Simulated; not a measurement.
# N on a Pb(111) slab cut from the Fm-3m phase: an adsorbate moved over the surface

Computed with an electronic-structure code (DFT PBE, scalar-relativistic, plane waves, PAW, unless a step's input says otherwise).

## (1) The system as given

The structure is cubic, space group Fm-3m (No. 225). The conventional cell has a = 4.940 Å, b = 4.940 Å, c = 4.940 Å, α = 90.00°, β = 90.00°, γ = 90.00°. Around Pb (site symmetry m-3m) lie 12 Pb at 3.49 Å.

As a file:

```
CELL_PARAMETERS angstrom
0.00000 2.46980 2.46980
2.46980 0.00000 2.46980
2.46980 2.46980 0.00000
ATOMIC_POSITIONS crystal
Pb 0.00000 0.00000 0.00000
```

The structure comes from the Crystallography Open Database.

## (6) Plan of the scan

Atoms count from 1 in the order of the input.

N is moved over the surface cell; relaxed at each place: the height of the adsorbate's atoms; substrate rigid; the origin of the map has the adsorbate above Pb5.

The axes are (1) position of N9 along the first surface vector, from above Pb5: 6 values from 0.000 to 0.833, periodic; (2) position of N9 along the second surface vector, from above Pb5: 6 values from 0.000 to 0.833, periodic.

Relaxed at each point: the height of the adsorbate's atoms; substrate rigid. Points are written as (first, second).

The two vectors of the plane (Å): (3.565, 0.000, 0.000); (-1.782, 3.087, 0.000).

(The set-up runs are not shown.)

## (7) Grid point (0/6, 0/6) of the map's two axes

input.yaml

```yaml
crystal:
  lattice:
    - [7.1295023335, 0.0, 0.0]
    - [-3.5647511668, 6.1743301372, 0.0]
    - [0.0, 0.0, 18.1234889141]
  atoms:
    - { symbol: Pb, position: [0.3333333333, 0.1666666667, 0.2207080557] }
    - { symbol: Pb, position: [0.3333333333, 0.6666666667, 0.2207080557] }
    - { symbol: Pb, position: [0.8333333333, 0.1666666667, 0.2207080557] }
    - { symbol: Pb, position: [0.8333333333, 0.6666666667, 0.2207080557] }
    - { symbol: Pb, position: [0.1666666667, 0.3333333333, 0.36546434] }
    - { symbol: Pb, position: [0.1666666667, 0.8333333333, 0.36546434] }
    - { symbol: Pb, position: [0.6666666667, 0.3333333333, 0.36546434] }
    - { symbol: Pb, position: [0.6666666667, 0.8333333333, 0.36546434] }
    - { symbol: "N", position: [0.1666666667, 0.3333333333, 0.4857502303] }
basis:
  ecutwfc: 420
kpoints:
  mp_grid: { grid: [6, 6, 1] }
hamiltonian:
  xc: pbe
scf:
  occupations: { method: gaussian, width: 0.1 }
output:
  forces: true
  eigenvalues: true
relax:
  adjacent_minimum: "off"
  f_tol: 0.025
  max_steps: 16
  constraints: [{ sites: [0, 1, 2, 3, 4, 5, 6, 7] }, { sites: [8], fix: xy }]
efield:
  axis: 3
  dipole_correction: true
  ramp_width: 0.04
```

Run with:

```sh
> dft run input.yaml --threads 4 --pin off --max-ram 12288MiB --backend cpu --events-out ev --progress --plain --runs-dir out
```

**Question.** How long does this run take on 4 threads of Intel Xeon Platinum 8488C (Sapphire Rapids), shared host, and how much memory does it need?

About 42 s, with a peak of 1.6 GiB.
